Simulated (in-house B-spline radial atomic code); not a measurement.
**Mt²⁷⁺: binding energies from hole states**

How tightly is each shell of Mt²⁷⁺ bound, and how much do the other electrons relax when one leaves?

Method: Dirac-Hartree-Fock, average of configuration, Fermi nucleus, basis-set limit. Code: in-house B-spline radial atomic code version 1.

**1. Starting point**

| Item | Value |
| --- | --- |
| element | meitnerium (Z = 109) |
| charge | +27 |
| electrons | 82 |
| configuration | [Xe] 4f14 5d10 5f2 6s2 |
| Hamiltonian | Dirac-Coulomb |
| nucleus | Fermi, rms radius 6.020 fm |

The outer shells:

[Xe] 4f14 5d10 5f2 6s2
```
[Xe] core
4f [↑↓][↑↓][↑↓][↑↓][↑↓][↑↓][↑↓]
5d [↑↓][↑↓][↑↓][↑↓][↑↓]
5f [↑ ][↑ ][  ][  ][  ][  ][  ]
6s [↑↓]
```

The boxes draw the filling by Hund's rule, which heavy ions in jj coupling don't follow; these runs average over all states of the configuration.

The configuration is taken from the isoelectronic series, and need not be the lowest at this charge.

Settings of the run:

```ini
Z = 109
electrons = 82.0
configuration = [Xe] 4f14 5d10 5f2 6s2
hamiltonian = dirac
method = hf
spin_polarised = False
nucleus = fermi
rms_radius = 6.019619753085271
mass_number = 277
atomic_mass = 277.153525
speed_of_light = 137.035999084
```

The reference is known from an earlier run: -43641.981262 hartree in all. Up to eight levels, counted from the top:

```
orbital  occupation  energy (eV)  <r> (bohr)
  5s1/2           2     -1400.20      0.4709
  5p1/2           2     -1290.41      0.4788
  5p3/2           4     -1097.79      0.5479
  5d3/2           4      -930.49      0.5688
  5d5/2           6      -900.18      0.5883
  5f5/2    0.857143      -709.19      0.6270
  5f7/2     1.14286      -702.11      0.6357
  6s1/2           2      -701.10      0.8382
```

**2. The 3d5/2 hole**

In configurations, a minus sign after the shell means j = l − 1/2 and a plus sign j = l + 1/2; the count of electrons follows.

The settings differ from step 1 so:

```diff
@@ -1,4 +1,4 @@
 Z = 109
-electrons = 82.0
-configuration = [Xe] 4f14 5d10 5f2 6s2
+electrons = 81.0
+configuration = 1s2 2s2 2p6 3s2 3p6 3d-4 3d+5 4s2 4p6 4d10 4f14 5s2 5p6 5d10 5f2 6s2
 hamiltonian = dirac
```

Results of the run (chosen fields of its result record, rounded):

```text
{
  "status": "converged",
  "scf [iteration, energy, orbital gradient]": [
    [1, -43294.2663316, 4.23],
    [2, -43389.225269, 1.61],
    [3, -43401.9068298, 0.473],
    [4, -43403.1624804, 0.142],
    [5, -43403.2786134, 0.0619],
    [6, -43403.2983753, 0.00248],
    [7, -43403.2983876, 0.000141],
    [8, -43403.2983877, 2.4e-06],
    [9, -43403.2983877, 1.66e-07]
  ],
  "energy [hartree]": {"total": -43403.2983876, "kinetic": 60298.026413, "nuclear": -116228.012628, "coulomb": 13122.7261272, "exact_exchange": -596.038299395},
  "breit [hartree]": {"gaunt": 79.02501, "retardation": -8.036836, "frequency_dependence": -2.252646},
  "qed [hartree]": {"self_energy": 75.02532, "uehling": -25.37139, "wichmann_kroll": 1.577383},
  "recoil [hartree]": 0.04376662,
  "total_with_corrections [hartree]": -43283.2877819,
  "orbitals [hartree, bohr; first row names the columns]": [
    ["name", "occ", "eps", "<r>"],
    ["1s1/2", 2.0, -6605.0515, 0.010342],
    ["2s1/2", 2.0, -1359.6233, 0.042429],
    ["2p1/2", 2.0, -1321.1429, 0.033249],
    ["2p3/2", 4.0, -979.01459, 0.046043],
    ["3s1/2", 2.0, -388.47449, 0.11172],
    ["3p1/2", 2.0, -370.63103, 0.10364],
    ["3p3/2", 4.0, -287.02599, 0.12623],
    ["3d3/2", 4.0, -260.03898, 0.10776],
    ["3d5/2", 5.0, -245.26659, 0.11455],
    ["4s1/2", 2.0, -131.74521, 0.23866],
    ["4p1/2", 2.0, -123.05395, 0.23439],
    ["4p3/2", 4.0, -98.932806, 0.27445],
    ["4d3/2", 4.0, -85.52138, 0.26537],
    ["4d5/2", 6.0, -81.393965, 0.2759],
    ["4f5/2", 6.0, -63.827331, 0.2547],
    ["4f7/2", 8.0, -62.539114, 0.2601],
    ["5s1/2", 2.0, -53.513393, 0.46625],
    ["5p1/2", 2.0, -49.468177, 0.47341],
    ["5p3/2", 4.0, -42.182729, 0.5411],
    ["5d3/2", 4.0, -36.007244, 0.55956],
    ["5d5/2", 6.0, -34.834508, 0.57869],
    ["5f5/2", 0.85714, -27.757863, 0.61158],
    ["5f7/2", 1.1429, -27.458989, 0.62061],
    ["6s1/2", 2.0, -27.076477, 0.82542]
  ],
  "sum_r [bohr^k]": {"-1": 1066.985, "1": 23.30387, "2": 11.13541},
  "energy_minus_base [hartree]": 238.682874,
  "energy_minus_base_with_corrections [hartree]": 238.253964
}
```

It took 0.8 s on 1 thread, shared host.

energy_minus_base is the energy less that of the reference run.

**3. The 4s hole**

The settings differ from step 2 so:

```diff
@@ -2,3 +2,3 @@
 electrons = 81.0
-configuration = 1s2 2s2 2p6 3s2 3p6 3d-4 3d+5 4s2 4p6 4d10 4f14 5s2 5p6 5d10 5f2 6s2
+configuration = 1s2 2s2 2p6 3s2 3p6 3d10 4s1 4p6 4d10 4f14 5s2 5p6 5d10 5f2 6s2
 hamiltonian = dirac
```

From the record:

```text
{
  "status": "converged",
  "scf [iteration, energy, orbital gradient]": [
    [1, -43410.2135553, 4.51],
    [2, -43501.3629509, 2.04],
    [3, -43512.7284632, 0.639],
    [4, -43513.8640873, 0.195],
    [5, -43513.972142, 0.0744],
    [6, -43513.9897755, 0.00289],
    [7, -43513.9897906, 0.000151],
    [8, -43513.9897907, 3.21e-06],
    [9, -43513.9897907, 1.02e-07]
  ],
  "energy [hartree]": {"total": -43513.9897907, "kinetic": 60300.3046426, "nuclear": -116425.203016, "coulomb": 13210.5217024, "exact_exchange": -599.613120199},
  "breit [hartree]": {"gaunt": 79.26341, "retardation": -8.080017, "frequency_dependence": -2.265337},
  "qed [hartree]": {"self_energy": 74.67581, "uehling": -25.23626, "wichmann_kroll": 1.569704},
  "recoil [hartree]": 0.04329587,
  "total_with_corrections [hartree]": -43394.0191954,
  "orbitals [hartree, bohr; first row names the columns]": [
    ["name", "occ", "eps", "<r>"],
    ["1s1/2", 2.0, -6602.1017, 0.010342],
    ["2s1/2", 2.0, -1356.2313, 0.04244],
    ["2p1/2", 2.0, -1317.7865, 0.033249],
    ["2p3/2", 4.0, -975.8411, 0.046065],
    ["3s1/2", 2.0, -386.33377, 0.11202],
    ["3p1/2", 2.0, -368.29868, 0.10387],
    ["3p3/2", 4.0, -285.41386, 0.12653],
    ["3d3/2", 4.0, -257.68376, 0.10815],
    ["3d5/2", 6.0, -243.11104, 0.11442],
    ["4s1/2", 1.0, -131.3226, 0.24013],
    ["4p1/2", 2.0, -122.16675, 0.23529],
    ["4p3/2", 4.0, -98.299297, 0.27564],
    ["4d3/2", 4.0, -84.980102, 0.26673],
    ["4d5/2", 6.0, -80.956748, 0.27762],
    ["4f5/2", 6.0, -63.362197, 0.25666],
    ["4f7/2", 8.0, -62.193067, 0.26169],
    ["5s1/2", 2.0, -53.347885, 0.46692],
    ["5p1/2", 2.0, -49.343712, 0.47454],
    ["5p3/2", 4.0, -42.078497, 0.5423],
    ["5d3/2", 4.0, -35.906181, 0.56115],
    ["5d5/2", 6.0, -34.75188, 0.58015],
    ["5f5/2", 0.85714, -27.679893, 0.61369],
    ["5f7/2", 1.1429, -27.404058, 0.6222],
    ["6s1/2", 2.0, -27.023203, 0.82684]
  ],
  "sum_r [bohr^k]": {"-1": 1068.79, "1": 23.26116, "2": 11.15587},
  "energy_minus_base [hartree]": 127.991471,
  "energy_minus_base_with_corrections [hartree]": 127.52255
}
```

Run time: 0.8 s. Hardware: 1 thread, shared host.

**4. The 4p1/2 hole**

The settings differ from step 3 so:

```diff
@@ -2,3 +2,3 @@
 electrons = 81.0
-configuration = 1s2 2s2 2p6 3s2 3p6 3d10 4s1 4p6 4d10 4f14 5s2 5p6 5d10 5f2 6s2
+configuration = 1s2 2s2 2p6 3s2 3p6 3d10 4s2 4p-1 4p+4 4d10 4f14 5s2 5p6 5d10 5f2 6s2
 hamiltonian = dirac
```

From the record:

```text
{
  "status": "converged",
  "scf [iteration, energy, orbital gradient]": [
    [1, -43418.7858986, 4.43],
    [2, -43510.1036516, 1.94],
    [3, -43521.5024654, 0.585],
    [4, -43522.6434719, 0.177],
    [5, -43522.7521595, 0.0671],
    [6, -43522.7698769, 0.00287],
    [7, -43522.7698921, 0.000128],
    [8, -43522.7698921, 2.46e-06],
    [9, -43522.7698921, 9.78e-08]
  ],
  "energy [hartree]": {"total": -43522.7698921, "kinetic": 60312.4331378, "nuclear": -116442.210856, "coulomb": 13207.0809629, "exact_exchange": -600.07313647},
  "breit [hartree]": {"gaunt": 79.09764, "retardation": -8.072381, "frequency_dependence": -2.275825},
  "qed [hartree]": {"self_energy": 74.93241, "uehling": -25.32579, "wichmann_kroll": 1.574085},
  "recoil [hartree]": 0.04373352,
  "total_with_corrections [hartree]": -43402.7960264,
  "orbitals [hartree, bohr; first row names the columns]": [
    ["name", "occ", "eps", "<r>"],
    ["1s1/2", 2.0, -6602.5184, 0.010342],
    ["2s1/2", 2.0, -1356.4741, 0.042433],
    ["2p1/2", 2.0, -1317.8325, 0.033253],
    ["2p3/2", 4.0, -975.99816, 0.046062],
    ["3s1/2", 2.0, -386.52644, 0.11191],
    ["3p1/2", 2.0, -368.22203, 0.10396],
    ["3p3/2", 4.0, -285.50252, 0.12653],
    ["3d3/2", 4.0, -257.71146, 0.10813],
    ["3d5/2", 6.0, -243.18235, 0.11441],
    ["4s1/2", 2.0, -130.93066, 0.23945],
    ["4p1/2", 1.0, -122.59883, 0.23596],
    ["4p3/2", 4.0, -98.510584, 0.2754],
    ["4d3/2", 4.0, -84.791892, 0.26691],
    ["4d5/2", 6.0, -81.039169, 0.27749],
    ["4f5/2", 6.0, -63.30795, 0.25666],
    ["4f7/2", 8.0, -62.23661, 0.26161],
    ["5s1/2", 2.0, -53.396869, 0.46719],
    ["5p1/2", 2.0, -49.292804, 0.47424],
    ["5p3/2", 4.0, -42.099206, 0.54216],
    ["5d3/2", 4.0, -35.891616, 0.56124],
    ["5d5/2", 6.0, -34.760647, 0.58005],
    ["5f5/2", 0.85714, -27.677557, 0.6137],
    ["5f7/2", 1.1429, -27.407226, 0.62213],
    ["6s1/2", 2.0, -27.037034, 0.82656]
  ],
  "sum_r [bohr^k]": {"-1": 1068.949, "1": 23.26191, "2": 11.15397},
  "energy_minus_base [hartree]": 119.211369,
  "energy_minus_base_with_corrections [hartree]": 118.745719
}
```

It took 0.79 s on 1 thread, shared host.

**5. The 4p3/2 hole**

The settings differ from step 4 so:

```diff
@@ -2,3 +2,3 @@
 electrons = 81.0
-configuration = 1s2 2s2 2p6 3s2 3p6 3d10 4s2 4p-1 4p+4 4d10 4f14 5s2 5p6 5d10 5f2 6s2
+configuration = 1s2 2s2 2p6 3s2 3p6 3d10 4s2 4p-2 4p+3 4d10 4f14 5s2 5p6 5d10 5f2 6s2
 hamiltonian = dirac
```

From the record:

```text
{
  "status": "converged",
  "scf [iteration, energy, orbital gradient]": [
    [1, -43444.7016242, 4.13],
    [2, -43534.2632994, 1.7],
    [3, -43545.1709714, 0.512],
    [4, -43546.2653451, 0.169],
    [5, -43546.3705114, 0.0635],
    [6, -43546.3874264, 0.00307],
    [7, -43546.3874423, 0.00011],
    [8, -43546.3874424, 2.87e-06],
    [9, -43546.3874424, 1.02e-07]
  ],
  "energy [hartree]": {"total": -43546.3874424, "kinetic": 60417.4102431, "nuclear": -116589.262527, "coulomb": 13226.7918939, "exact_exchange": -601.32705213},
  "breit [hartree]": {"gaunt": 79.32349, "retardation": -8.075901, "frequency_dependence": -2.227843},
  "qed [hartree]": {"self_energy": 74.96727, "uehling": -25.36148, "wichmann_kroll": 1.576695},
  "recoil [hartree]": 0.04342571,
  "total_with_corrections [hartree]": -43426.1417874,
  "orbitals [hartree, bohr; first row names the columns]": [
    ["name", "occ", "eps", "<r>"],
    ["1s1/2", 2.0, -6601.5504, 0.010342],
    ["2s1/2", 2.0, -1355.919, 0.042437],
    ["2p1/2", 2.0, -1317.3947, 0.03325],
    ["2p3/2", 4.0, -975.42933, 0.046069],
    ["3s1/2", 2.0, -386.10894, 0.11195],
    ["3p1/2", 2.0, -367.98442, 0.10388],
    ["3p3/2", 4.0, -285.06193, 0.12668],
    ["3d3/2", 4.0, -257.35915, 0.10818],
    ["3d5/2", 6.0, -242.77538, 0.11445],
    ["4s1/2", 2.0, -130.77791, 0.23945],
    ["4p1/2", 2.0, -122.22318, 0.23537],
    ["4p3/2", 3.0, -98.403445, 0.27651],
    ["4d3/2", 4.0, -84.87982, 0.26693],
    ["4d5/2", 6.0, -80.739361, 0.27786],
    ["4f5/2", 6.0, -63.210352, 0.25709],
    ["4f7/2", 8.0, -62.007682, 0.2621],
    ["5s1/2", 2.0, -53.350665, 0.46763],
    ["5p1/2", 2.0, -49.315512, 0.47487],
    ["5p3/2", 4.0, -42.045709, 0.54186],
    ["5d3/2", 4.0, -35.885521, 0.56154],
    ["5d5/2", 6.0, -34.72686, 0.58059],
    ["5f5/2", 0.85714, -27.656488, 0.61431],
    ["5f7/2", 1.1429, -27.379178, 0.62288],
    ["6s1/2", 2.0, -27.023914, 0.82694]
  ],
  "sum_r [bohr^k]": {"-1": 1070.299, "1": 23.24194, "2": 11.14982},
  "energy_minus_base [hartree]": 95.5938192,
  "energy_minus_base_with_corrections [hartree]": 95.3999583
}
```

Wall time 0.81 s (1 thread, shared host).

Radial density 4πr²n(r) and radial functions P(r) = rR(r):

```
r (bohr)      4πr²n    4p3/2    5f7/2
 0.00117      72.57   0.0159   0.0000
 0.00176      105.9   0.0325   0.0000
 0.00266      144.6   0.0659   0.0000
 0.00401      178.5   0.1296   0.0000
 0.00605      192.5   0.2452   0.0001
 0.00913      178.8   0.4354   0.0004
  0.0138      161.4   0.6997   0.0017
  0.0208      184.2   0.9429   0.0070
  0.0314      219.2   0.9015   0.0272
  0.0473      191.7   0.2242   0.0926
  0.0714      198.3  -0.9486   0.2660
   0.108      207.5  -1.2547   0.5922
   0.163      148.9   0.4769   0.8794
   0.245      160.6   2.1815   0.5748
   0.370      72.48   1.5272  -0.5703
   0.558      53.84   0.3340  -1.4512
   0.843      15.04   0.0214  -0.9885
    1.27     0.8151   0.0006  -0.2112
    1.92   0.002166   0.0000  -0.0087
    2.89  5.668e-08   0.0000   0.0000
```

On the record's full grid the radial density has clear maxima near r = 0.0060, 0.031, 0.088, 0.20 bohr.

X-ray form factor of the spherical density:

```
sinθ/λ (1/Å)  f (electrons)
           0         81.000
         0.1         80.187
         0.2         77.845
         0.3         74.247
         0.4         69.776
         0.6         59.841
         0.8         50.642
           1         43.276
         1.4         33.275
         1.8         26.502
         2.5         18.330
           4         11.589
           6          7.043
```

(Part 1 of 2 ends here.)
